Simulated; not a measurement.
# CoTe3Mo: one candidate of a structure search

Where does this trial cell of CoTe3Mo go when cell and atoms are let free?

Program: an electronic-structure code. Level of theory: DFT PBE, scalar-relativistic, plane waves, PAW. These are calculated values, not measurements.

1 further run of the same task is left out (it didn't finish).

## 1. The structure to begin with

Symmetry: Pm-3m, No. 221, cubic system. The conventional cell has a = 4.913 Å, b = 4.913 Å, c = 4.913 Å, α = 90.00°, β = 90.00°, γ = 90.00°. Around Co (site symmetry m-3m) lie 12 Te at 3.47 Å. Around Mo (site symmetry m-3m) lie 6 Te at 2.46 Å.

Structure file:

```cif
data_structure
_symmetry_space_group_name_H-M 'Pm-3m'
_symmetry_Int_Tables_number 221
_cell_length_a 4.9131
_cell_length_b 4.9131
_cell_length_c 4.9131
_cell_angle_alpha 90.000
_cell_angle_beta 90.000
_cell_angle_gamma 90.000
_cell_volume 118.59
loop_
_atom_site_label
_atom_site_type_symbol
_atom_site_symmetry_multiplicity
_atom_site_Wyckoff_symbol
_atom_site_fract_x
_atom_site_fract_y
_atom_site_fract_z
_atom_site_occupancy
Co1 Co 1 a 0.00000 0.00000 0.00000 1
Te1 Te 3 c 0.50000 0.50000 0.00000 1
Mo1 Mo 1 b 0.50000 0.50000 0.50000 1
```

The cell is invented: species swapped into a database cell of Ag3SI (Pm-3m, No. 221), with Te on the Ag sites, Mo on the S sites and Co on the I sites. Its size is a rough estimate.

## 2. The guess as it stands, on a coarse mesh

input.yaml reads:

```yaml
crystal:
  lattice:
    - [4.91306875, 0.0, 0.0]
    - [0.0, 4.91306875, 0.0]
    - [0.0, 0.0, 4.91306875]
  atoms:
    - { symbol: Co, position: [0.0, 0.0, 0.0], spin: 3.0 }
    - { symbol: Te, position: [0.5, 0.5, 0.0] }
    - { symbol: Te, position: [0.0, 0.5, 0.5] }
    - { symbol: Te, position: [0.5, 0.0, 0.5] }
    - { symbol: Mo, position: [0.5, 0.5, 0.5] }
basis:
  ecutwfc: 420
kpoints:
  mp_grid: { grid: [4, 4, 4] }
hamiltonian:
  xc: pbe
scf:
  occupations: { method: gaussian, width: 0.1 }
  lower_state_search: "off"
output:
  forces: true
  stress: true
  eigenvalues: true
  populations: true
magnetization:
  spin_polarized: true
```

Started as:

```bash
dft run input.yaml --threads 1 --pin off --max-ram 2560MiB --backend cpu --events-out ev --progress --plain --runs-dir out
```

The program printed, cut to the lines that bear on the results:

```text
Warning: RAYON_NUM_THREADS=1 ignored (pool sized by the plan → 1); use --threads N
[...]
Pseudopotentials: kind: paw
Pseudopotential: Co, paw, valence charge 17, recommended cutoff 420 eV (normal), Co.paw
Pseudopotential: Te, paw, valence charge 16, recommended cutoff 420 eV (normal), Te.paw
Pseudopotential: Mo, paw, valence charge 14, recommended cutoff 420 eV (normal), Mo.paw
Functional definition: PBE
[...]
Crystal: 5 atoms, lattice volume = 118.593 Å³
Basis set: ecut = 420 eV, 2325 PW (Γ), exchange–correlation on 72×72×72 points (8 copies of the dense FFT grid, shifted against one another)
Bands: 50, of which v1, the nominal top of the filled ones, is band 40 counted from 1 (39 counted from 0)
[...]
  atom   1  Co    -0.00000000     0.00000000    -0.00000000
  atom   2  Te    -0.00000000    -0.00000000     0.00000000
  atom   3  Te     0.00000000    -0.00000000    -0.00000000
  atom   4  Te     0.00000000    -0.00000000     0.00000000
  atom   5  Mo     0.00000000    -0.00000000    -0.00000000
[...]
--- Stress (GPa, compression-positive) ---
       20.660743       0.000000       0.000000
        0.000000      20.660743       0.000000
        0.000000       0.000000      20.660743
  P = ⅓ Tr σ = 20.6607 GPa (206.607 kbar)
--- Band table (eV; the first three rows and the last of 20) ---
[...]
--- Löwdin populations: 5 sites ---
  site symbol       q [e]    m [muB]
     0     Co     16.6990     2.2188
     1     Te     15.8082     0.0615
     2     Te     15.8082     0.0615
     3     Te     15.8082     0.0615
     4     Mo     14.4834    -0.2915
  spilling = 0.004974 (of n_electrons = 79.000000)
```

It took 21 s on 1 thread of Arm Neoverse V1, shared host; peak memory 0.46 GiB.

Site by site:

```
atom  moment in the atom's sphere (μB)  Löwdin electrons
 Co1                              2.18             16.70
 Te2                              0.03             15.81
 Te3                              0.03             15.81
 Te4                              0.03             15.81
 Mo5                             -0.22             14.48
```

The Löwdin counts miss 0.39 of the 79 electrons, which the atomic orbitals do not span, so they are no charges.

The probe gives pressure 20.7 GPa, largest force 0.00 eV/Å, gap on this mesh none (metal). A cheap, loose relaxation comes first.

## 3. A loose first relaxation

input.yaml: that of step 2 with these lines changed.

```diff
@@ -27 +27,6 @@
   spin_polarized: true
+relax:
+  adjacent_minimum: "off"
+  f_tol: 0.04
+  max_steps: 70
+  cell: { stress_tol: 0.4 }
```

Started as:

```bash
dft run input.yaml --threads 1 --pin off --max-ram 2560MiB --backend cpu --events-out ev --progress --plain --runs-dir out
```

The program printed:

```text
Warning: RAYON_NUM_THREADS=1 ignored (pool sized by the plan → 1); use --threads N
Engine: dft, aarch64-unknown-linux-gnu
Pseudopotentials: kind: paw
Pseudopotential: Co, paw, valence charge 17, recommended cutoff 420 eV (normal), Co.paw
Pseudopotential: Te, paw, valence charge 16, recommended cutoff 420 eV (normal), Te.paw
Pseudopotential: Mo, paw, valence charge 14, recommended cutoff 420 eV (normal), Mo.paw
Functional definition: PBE
  parameter kappa = 0.804
  parameter beta = 0.06672455060314922
  exchange = pbe_x(kappa = kappa, mu = beta*pi^2/3)
  correlation = pbe_c(beta = beta)
Crystal: 5 atoms, lattice volume = 118.593 Å³
Basis set: ecut = 420 eV, 2325 PW (Γ), exchange–correlation on 72×72×72 points (8 copies of the dense FFT grid, shifted against one another)
Bands: 50, of which v1, the nominal top of the filled ones, is band 40 counted from 1 (39 counted from 0)
Symmetry: 48 space group operations
Space group: Pm-3m (ITA 221), of the structure as read, at distance tolerance 4.9e-5 Å
Magnetic group: BNS 221.92 (UNI 1594), of the structure as read, at distance tolerance 4.9e-5 Å
k-points: 10 of 64
Non-local potential: Co, projectors of the file, l = 0: 3, l = 1: 2, l = 2: 3, l = 3: 1
Non-local potential: Te, projectors of the file, l = 0: 2, l = 1: 2, l = 2: 2, l = 3: 2
Non-local potential: Mo, projectors of the file, l = 0: 3, l = 1: 2, l = 2: 2, l = 3: 1
PAW form: soft (Blöchl's): semilocal exchange-correlation on the pseudo side does not see the compensation charge
PAW one-centre angular grid: Co, 590 points (default); XC on 64 Gauss nodes
PAW one-centre angular grid: Te, 590 points (default); XC on 64 Gauss nodes
PAW one-centre angular grid: Mo, 590 points (default); XC on 64 Gauss nodes
Initial density: superposition of atomic densities (chi_scale 0.1, normalization cell)
Starting moments: Σ|m| = 3 μB on 1 of 5 sites
Initial wavefunctions: pseudopotential atomic-orbital guess
Functional: x = pbe(κ = 0.804, μ = 0.2195149727645171), c = pbe(β = 0.06672455060314922)
SCF iter   1: F=—  HF=-31018.114859 eV  |F-HF|=—  |Δ(HF+E_count)|=         —  Δρ=2.16e-1 (↑2.15e-2 ↓2.16e-1)  dr2=5.55e1  dr2_m=1.27e1  M=0.465 μB ∫|m|=0.532 μB  β_m=0.30  ethr=3.10e-3  ⟨swp⟩=7.4  Hψ=3980  notcnv=0  defer=4
preconditioner: auto → Kerker (q_TF=auto, 2.550 Å⁻¹)  [metal: Δε(μ)=0.071 eV  Ē_g=8.148 eV  σ=0.100 eV  W_gap=0.38  n_scr=26 (ndim 8)  ℏωp=19.6 eV  f_vac=0.000  D(μ)=6.81/eV (n_scr^D=80)]
spin=Collinear: Kerker preconditioning applied to the charge; magnetization (m = ρ↑ − ρ↓) channel mixes plain (no charge-response kernel on spin).
SCF iter   2: F=—  HF=-31023.731019 eV  |F-HF|=—  |Δ(HF+E_count)|=    5.62e0  Δρ=2.04e-1 (↑1.73e-1 ↓2.04e-1)  dr2=1.68e2  dr2_m=3.30e-1  M=3.663 μB ∫|m|=4.103 μB  β_m=0.30  ethr=3.10e-3  ⟨swp⟩=3.5  Hψ=2302  notcnv=0  defer=65
SCF iter   3: F=—  HF=-31015.346850 eV  |F-HF|=—  |Δ(HF+E_count)|=    8.38e0  Δρ=3.52e-2 (↑3.52e-2 ↓2.98e-2)  dr2=4.92e0  dr2_m=1.57e-2  M=3.041 μB ∫|m|=3.280 μB  β_m=0.30  ethr=3.10e-3  ⟨swp⟩=3.2  Hψ=2246  notcnv=0  defer=56
SCF iter   4: F=—  HF=-31016.206190 eV  |F-HF|=—  |Δ(HF+E_count)|=   8.59e-1  Δρ=1.79e-1 (↑1.75e-2 ↓1.79e-1)  dr2=3.25e1  dr2_m=9.92e0  M=0.989 μB ∫|m|=1.067 μB  β_m=0.30  ethr=3.10e-3  ⟨swp⟩=2.2  Hψ=1571  notcnv=0  defer=59
SCF iter   5: F=—  HF=-31015.062452 eV  |F-HF|=—  |Δ(HF+E_count)|=    1.14e0  Δρ=2.60e-2 (↑2.60e-2 ↓5.57e-3)  dr2=1.21e0  dr2_m=1.73e-1  M=2.709 μB ∫|m|=3.049 μB  β_m=0.30  ethr=3.10e-3  ⟨swp⟩=2.2  Hψ=1418  notcnv=0  defer=64
SCF iter   6: F=—  HF=-31015.071733 eV  |F-HF|=—  |Δ(HF+E_count)|=   9.28e-3  Δρ=5.11e-2 (↑2.43e-2 ↓5.11e-2)  dr2=8.83e-1  dr2_m=1.53e0  M=2.048 μB ∫|m|=2.488 μB  β_m=0.30  ethr=1.53e-3  ⟨swp⟩=1.6  Hψ=1180  notcnv=0  defer=60
SCF iter   7: F=—  HF=-31015.157275 eV  |F-HF|=—  |Δ(HF+E_count)|=   8.55e-2  Δρ=1.98e-2 (↑1.98e-2 ↓9.53e-3)  dr2=1.02e0  dr2_m=3.90e-2  M=2.579 μB ∫|m|=3.017 μB  β_m=0.30  ethr=1.12e-3  ⟨swp⟩=2.0  Hψ=1191  notcnv=0  defer=60
SCF iter   8: F=—  HF=-31015.199323 eV  |F-HF|=—  |Δ(HF+E_count)|=   4.20e-2  Δρ=5.88e-2 (↑1.59e-2 ↓5.88e-2)  dr2=2.49e0  dr2_m=1.49e0  M=1.790 μB ∫|m|=2.257 μB  β_m=0.30  ethr=1.12e-3  ⟨swp⟩=1.9  Hψ=1237  notcnv=0  defer=60
SCF iter   9: F=—  HF=-31015.148447 eV  |F-HF|=—  |Δ(HF+E_count)|=   5.09e-2  Δρ=1.82e-2 (↑1.80e-2 ↓1.82e-2)  dr2=2.93e-3  dr2_m=3.55e-1  M=2.211 μB ∫|m|=2.780 μB  β_m=0.30  ethr=1.12e-3  ⟨swp⟩=1.4  Hψ=1001  notcnv=0  defer=60
SCF iter  10: F=—  HF=-31015.184362 eV  |F-HF|=—  |Δ(HF+E_count)|=   3.59e-2  Δρ=2.62e-2 (↑1.37e-2 ↓2.62e-2)  dr2=2.25e-1  dr2_m=4.32e-1  M=2.009 μB ∫|m|=2.613 μB  β_m=0.30  ethr=3.71e-6  ⟨swp⟩=2.0  Hψ=1572  notcnv=0  defer=60
Mixer restart at iter 10: flushing history
spin-set hold released at iteration 10 (the charge has settled, or the pull on large starting moments outlasts its swing): the magnetisation degrees of freedom join the quasi-Newton model from the next iteration; the mixer history was flushed
SCF iter  11: F=—  HF=-31015.246946 eV  |F-HF|=—  |Δ(HF+E_count)|=   6.26e-2  Δρ=2.61e-2 (↑1.36e-2 ↓2.61e-2)  dr2=1.86e0  dr2_m=4.70e-2  M=2.570 μB ∫|m|=3.126 μB  β_m=0.24  ethr=3.71e-6  ⟨swp⟩=2.7  Hψ=1948  notcnv=0  defer=60
SCF iter  12: F=—  HF=-31015.254007 eV  |F-HF|=—  |Δ(HF+E_count)|=   7.06e-3  Δρ=4.84e-2 (↑8.70e-3 ↓4.84e-2)  dr2=2.09e0  dr2_m=8.62e-1  M=1.736 μB ∫|m|=2.298 μB  β_m=0.05  ethr=3.71e-6  ⟨swp⟩=3.0  Hψ=2207  notcnv=0  defer=60
SCF iter  13: F=—  HF=-31015.212289 eV  |F-HF|=—  |Δ(HF+E_count)|=   4.17e-2  Δρ=1.42e-2 (↑9.62e-3 ↓1.42e-2)  dr2=3.79e-2  dr2_m=1.53e-1  M=2.046 μB ∫|m|=2.670 μB  β_m=0.08  ethr=3.71e-6  ⟨swp⟩=2.4  Hψ=1871  notcnv=0  defer=60
SCF iter  14: F=—  HF=-31015.225840 eV  |F-HF|=—  |Δ(HF+E_count)|=   1.36e-2  Δρ=8.08e-3 (↑8.08e-3 ↓4.95e-3)  dr2=3.38e-2  dr2_m=3.53e-2  M=2.150 μB ∫|m|=2.769 μB  β_m=0.60  ethr=3.71e-6  ⟨swp⟩=2.0  Hψ=1869  notcnv=0  defer=60
SCF iter  15: F=—  HF=-31015.272099 eV  |F-HF|=—  |Δ(HF+E_count)|=   4.63e-2  Δρ=6.91e-3 (↑1.76e-3 ↓6.91e-3)  dr2=3.90e-2  dr2_m=1.05e-2  M=2.148 μB ∫|m|=2.745 μB  β_m=0.73  ethr=3.71e-6  ⟨swp⟩=2.3  Hψ=1823  notcnv=0  defer=60
SCF iter  16: F=—  HF=-31015.338877 eV  |F-HF|=—  |Δ(HF+E_count)|=   6.68e-2  Δρ=8.43e-3 (↑3.39e-3 ↓8.43e-3)  dr2=1.50e-1  dr2_m=8.07e-3  M=2.295 μB ∫|m|=2.736 μB  β_m=0.58  ethr=3.71e-6  ⟨swp⟩=2.9  Hψ=2002  notcnv=0  defer=60  recentre
SCF iter  17: F=—  HF=-31015.333556 eV  |F-HF|=—  |Δ(HF+E_count)|=   5.32e-3  Δρ=1.03e-3 (↑1.02e-3 ↓1.03e-3)  dr2=6.53e-4  dr2_m=1.03e-3  M=2.147 μB ∫|m|=2.641 μB  β_m=0.82  ethr=3.71e-6  ⟨swp⟩=2.0  Hψ=1830  notcnv=0  defer=60
SCF iter  18: F=—  HF=-31015.332304 eV  |F-HF|=—  |Δ(HF+E_count)|=   1.25e-3  Δρ=1.82e-3 (↑2.85e-4 ↓1.82e-3)  dr2=1.25e-3  dr2_m=9.53e-4  M=2.119 μB ∫|m|=2.651 μB  β_m=0.91  ethr=8.27e-7  ⟨swp⟩=2.0  Hψ=1767  notcnv=0  defer=60
SCF iter  19: F=—  HF=-31015.334509 eV  |F-HF|=—  |Δ(HF+E_count)|=   2.21e-3  Δρ=6.73e-4 (↑6.13e-4 ↓6.73e-4)  dr2=3.43e-4  dr2_m=2.42e-4  M=2.116 μB ∫|m|=2.668 μB  β_m=0.84  ethr=8.27e-7  ⟨swp⟩=2.0  Hψ=1727  notcnv=0  defer=60
SCF iter  20: F=—  HF=-31015.334871 eV  |F-HF|=—  |Δ(HF+E_count)|=   3.61e-4  Δρ=1.31e-3 (↑2.05e-4 ↓1.31e-3)  dr2=2.11e-3  dr2_m=5.46e-4  M=2.090 μB ∫|m|=2.659 μB  β_m=0.70  ethr=4.34e-7  ⟨swp⟩=2.0  Hψ=1723  notcnv=0  defer=60  recentre
SCF iter  21: F=—  HF=-31015.334798 eV  |F-HF|=—  |Δ(HF+E_count)|=   7.27e-5  Δρ=3.82e-4 (↑2.75e-4 ↓3.82e-4)  dr2=6.92e-5  dr2_m=7.17e-5  M=2.103 μB ∫|m|=2.674 μB  β_m=0.83  ethr=4.34e-7  ⟨swp⟩=2.0  Hψ=1804  notcnv=0  defer=60
SCF iter  22: F=—  HF=-31015.334943 eV  |F-HF|=—  |Δ(HF+E_count)|=   1.45e-4  Δρ=6.35e-5 (↑5.24e-5 ↓6.35e-5)  dr2=4.83e-6  dr2_m=2.98e-6  M=2.094 μB ∫|m|=2.679 μB  β_m=0.92  ethr=8.76e-8  ⟨swp⟩=2.0  Hψ=1734  notcnv=0  defer=60
SCF iter  23: F=—  HF=-31015.334925 eV  |F-HF|=—  |Δ(HF+E_count)|=   1.78e-5  Δρ=2.21e-5 (↑4.97e-6 ↓2.21e-5)  dr2=5.70e-7  dr2_m=1.54e-7  M=2.092 μB ∫|m|=2.681 μB  β_m=0.96  ethr=6.11e-9  ⟨swp⟩=2.1  Hψ=1475  notcnv=0  defer=60
iter 24 did not close the SCF: its close was put off until two iterations running show no level that it waits for move by more than its bar (scf_convergence_deferred on its scf_iter line)
SCF iter  24: F=-31015.334925 eV  HF=-31015.334925 eV  |F-HF|=1.17e-8  |Δ(HF+E_count)|=   1.08e-7  Δρ=2.26e-6 (↑2.26e-6 ↓1.75e-6)  dr2=1.69e-8  dr2_m=1.78e-9  M=2.092 μB ∫|m|=2.681 μB  β_m=0.91  ethr=1.27e-10  ⟨swp⟩=10.6  Hψ=4455  notcnv=0
iter 25 did not close the SCF: its close was put off until two iterations running show no level that it waits for move by more than its bar (scf_convergence_deferred on its scf_iter line)
SCF iter  25: F=-31015.334925 eV  HF=-31015.334925 eV  |F-HF|=1.46e-11  |Δ(HF+E_count)|=   2.32e-9  Δρ=8.02e-7 (↑3.24e-7 ↓8.02e-7)  dr2=7.04e-10  dr2_m=2.54e-10  M=2.092 μB ∫|m|=2.681 μB  β_m=0.96  ethr=2.14e-11  ⟨swp⟩=2.0  Hψ=2414  notcnv=0
SCF iter  26: F=-31015.334925 eV  HF=-31015.334925 eV  |F-HF|=6.12e-9  |Δ(HF+E_count)|=  5.53e-10  Δρ=1.96e-6 (↑5.00e-7 ↓1.96e-6)  dr2=6.86e-9  dr2_m=6.42e-10  M=2.092 μB ∫|m|=2.681 μB  ethr=1.00e-12  ⟨swp⟩=1.0  Hψ=2763  notcnv=0
SCF 1 converged in 26 iterations: F = -31015.334925 eV  dr2 = 6.86e-9
relax step   1: F+E_penalty+E_count = -31015.33492507 eV  Δ(F+E_penalty+E_count) = +0.000e0 eV  max|allowed force component| = 3.808e-29 eV/Å  Δτ_max = 0.0000 Å  P = +20.661 GPa  Ω = 118.593 Å³  (26 SCF iters, dr2 threshold 1.00e-7 eV, accepted)
[... 24 lines left out ...]
relax step   2: F+E_penalty+E_count = -31016.71347987 eV  Δ(F+E_penalty+E_count) = -1.379e0 eV  max|allowed force component| = 1.454e-29 eV/Å  Δτ_max = 0.0000 Å  P = +5.399 GPa  Ω = 136.796 Å³  energy of the carried Pulay correction = -4.821e-3 eV  (13 SCF iters, dr2 threshold 5.00e-7 eV, accepted)
[... 20 lines left out ...]
relax step   3: F+E_penalty+E_count = -31016.87172850 eV  Δ(F+E_penalty+E_count) = -1.582e-1 eV  max|allowed force component| = 2.656e-29 eV/Å  Δτ_max = 0.0000 Å  P = +1.321 GPa  Ω = 144.636 Å³  energy of the carried Pulay correction = -6.694e-3 eV  (12 SCF iters, dr2 threshold 5.00e-7 eV, accepted)
[... 14 lines left out ...]
relax step   4: F+E_penalty+E_count = -31016.88330212 eV  Δ(F+E_penalty+E_count) = -1.157e-2 eV  max|allowed force component| = 1.254e-29 eV/Å  Δτ_max = 0.0000 Å  P = +0.124 GPa  Ω = 147.372 Å³  energy of the carried Pulay correction = -7.322e-3 eV  (8 SCF iters, dr2 threshold 5.00e-7 eV, accepted)
[... 17 lines left out ...]
relax step   5: F+E_penalty+E_count = -31016.90185559 eV  Δ(F+E_penalty+E_count) = -1.855e-2 eV  max|allowed force component| = 1.488e-29 eV/Å  Δτ_max = 0.0000 Å  P = +0.384 GPa  Ω = 147.372 Å³  stress off target by 3.84e-1 GPa  SCF on the basis re-selected at this cell (its energy is not comparable with the rows above)  (12 SCF iters)
basis re-selected at this cell: Δ(F+E_penalty+E_count) = -1.855e-2 eV, ΔP = +0.260 GPa vs the last step (what re-selecting the basis moved, of the pressure what is left beyond the Pulay correction that the steps carried, after the strain that the cell walked since its last selection, with what the two solves' SCF thresholds leave and, on support functions, any second-order correction that the steps lacked; it is no measure of the basis error at this ecutwfc). This SCF's stress stands 3.84e-1 GPa from its target on what of the cell is left free (relax.cell.stress_tol is 4.00e-1 GPa) and its largest allowed force component is 1.49e-29 eV/Å (relax.f_tol is 4.00e-2 eV/Å): within both
SCF converged after 12 iterations
Magnetization: 2.0712 μB (40.5356 up, 38.4644 down)
Absolute magnetization: 3.0738 μB (∫|ρ↑−ρ↓|, with the PAW one-centre terms)
Spin contamination: 0.3823 ħ² per cell (⟨S²⟩ above its minimum at these occupations)
Per-site moments (μB) at R_I (Å): [(2.3127707969292617, 1.5406860530443365), (0.05091210283448082, 1.0894295557871871), (0.050912102834480985, 1.0894295557871871), (0.05091210283448124, 1.0894295557871871), (-0.40374728765934687, 1.0894295557871871)]
Free energy (F): -31016.901856 eV
Harris-Foulkes:  -31016.901856 eV  (|F-HF|=3.57e-10)
Internal energy: -31016.875869 eV  (E = F + TS)
E sigma→0 (E₀):  -31016.888863 eV
Entropy (-TS):   -0.025986 eV (-5.197 meV/atom)
Fermi energy:    9.131760 eV
--- Per-component energies (eV) ---
  E_band       = -1389.957904
  E_kinetic    = 1427.528790
  E_local      = -9325.959545  (includes V_loc(G=0)·N_el)
  E_nonlocal   = -313.002462
  E_hartree    = 4674.733676
  E_xc         = -706.798564
  E_vxc        = -735.022798  (∫ρ·V_xc dr)
  E_paw        = -18716.004287  (= ΣΔE_a)
  E_vpaw       = -1792.969826  (= ΣTr[D̂ρ^β])
  E_aug_tail   = -0.000396  (compensation charges beyond the density's cutoff)
  E_ewald      = -8057.373083
  E_smearing   = -0.025986  (= −TS)
  E_closure    = 0.000000  (closes the sum)
  Σ components = -31016.901856   (vs F -31016.901856, Δ=0.00e0)
--- Forces (eV/Å), atoms counted from 1 ---
  atom   1  Co    -0.00000000     0.00000000     0.00000000
  atom   2  Te     0.00000000    -0.00000000     0.00000000
  atom   3  Te     0.00000000    -0.00000000    -0.00000000
  atom   4  Te    -0.00000000     0.00000000     0.00000000
  atom   5  Mo    -0.00000000    -0.00000000     0.00000000
  max |Σ_I F_I| component: 3.08e-29 eV/Å
--- Stress (GPa, compression-positive) ---
        0.384204       0.000000      -0.000000
        0.000000       0.384204      -0.000000
       -0.000000      -0.000000       0.384204
  P = ⅓ Tr σ = 0.3842 GPa (3.842 kbar)
--- Band table (eV; the first three rows and the last of 20) ---
  k-point 0 ↑: bands = ["-86.6785", "-52.0516", "-50.0111", "-50.0111", "-50.0111", "-27.8474", "-27.8472", "-27.8472", "-27.8341", "-27.8341", "-27.8312", "-27.8312", "-27.8312", "-27.8270", "-27.8186", "-27.8186", "-27.8186", "-27.8029", "-27.8029", "-27.8029", "-26.1897", "-26.1897", "-26.1897", "-3.3568", "-1.6684", "-1.6684", "5.0858", "5.0858", "5.0858", "6.4788", "6.4788", "7.3032", "7.3032", "7.3032", "7.9386", "7.9386", "7.9386", "8.1086", "8.1086", "8.1086", "8.2273", "9.0011", "9.0011", "9.0011", "9.5173", "9.5173", "13.4813", "14.0396", "14.0396", "15.2549"]
[... 3 lines left out ...]
--- Relaxed structure (4 steps of the walk, 4 accepted, 1 SCFs on fresh bases) ---
  F+E_penalty+E_count = -31016.90185559 eV   max|allowed force component| = 1.488e-29 eV/Å   (the final SCF, on the basis selected at the relaxed cell)
  cell:  # Å, volume = 147.3722 Å³
    - [5.282082694725756, -6.676557140542417e-33, 2.9530925813937614e-33]
    - [-5.7456910007552534e-33, 5.282082694725756, 1.2839532962581572e-34]
    - [2.9530925813937614e-33, -6.419766481290786e-35, 5.282082694725756]
  atoms:
    - { symbol: Co, position: [-1.2188794265703675e-35, 9.085449662096976e-37, 6.5843989124711135e-37] }
    - { symbol: Te, position: [0.5, 0.5, -9.748993739004895e-37] }
    - { symbol: Te, position: [9.861285813312689e-36, 0.5, 0.5] }
    - { symbol: Te, position: [0.5, -2.4602172681275476e-36, 0.5] }
    - { symbol: Mo, position: [0.5, 0.5, 0.5] }
--- Löwdin populations: 5 sites ---
  site symbol       q [e]    m [muB]
     0     Co     16.6067     2.3509
     1     Te     15.9925     0.0824
     2     Te     15.9925     0.0824
     3     Te     15.9925     0.0824
     4     Mo     14.1235    -0.5031
  spilling = 0.003701 (of n_electrons = 79.000000)
```

Run time: 64 s. Hardware: 1 thread of Arm Neoverse V1, shared host; peak memory 0.5 GiB.

The steps of the relaxation:

| step | energy from step 1 (eV/cell) | largest force component (eV/Å) | pressure (GPa) | volume (Å³) |
| --- | --- | --- | --- | --- |
| 1 | 0.0000 | 0.0000 | 20.66 | 118.59 |
| 2 | -1.3786 | 0.0000 | 5.40 | 136.80 |
| 3 | -1.5368 | 0.0000 | 1.32 | 144.64 |
| 4 | -1.5484 | 0.0000 | 0.12 | 147.37 |
| 5 | -1.5669 | 0.0000 | 0.38 | 147.37 |

Step 1 is the start. Step 5 repeats the geometry before it on a plane-wave basis chosen anew for that cell, so its energy need not be comparable with the rows above.

|  | before | after | change |
| --- | --- | --- | --- |
| a (Å) | 4.913 | 5.282 | +7.5 % |
| b (Å) | 4.913 | 5.282 | +7.5 % |
| c (Å) | 4.913 | 5.282 | +7.5 % |
| volume (Å³/atom) | 23.72 | 29.47 | +24.3 % |
| shortest distance (Å) | 2.457 | 2.641 | +7.5 % |
| space group (0.01 Å) | Pm-3m | Pm-3m | same |

The run keeps the 48 symmetry operations of the start, so it could not have lowered the symmetry.

Per atom:

```
atom  moment in the atom's sphere (μB)  Löwdin electrons
 Co1                              2.31             16.61
 Te2                              0.05             15.99
 Te3                              0.05             15.99
 Te4                              0.05             15.99
 Mo5                             -0.40             14.12
```

The Löwdin counts miss 0.29 of the 79 electrons, which the atomic orbitals do not span, so they are no charges.

[end of part 1 of 3]
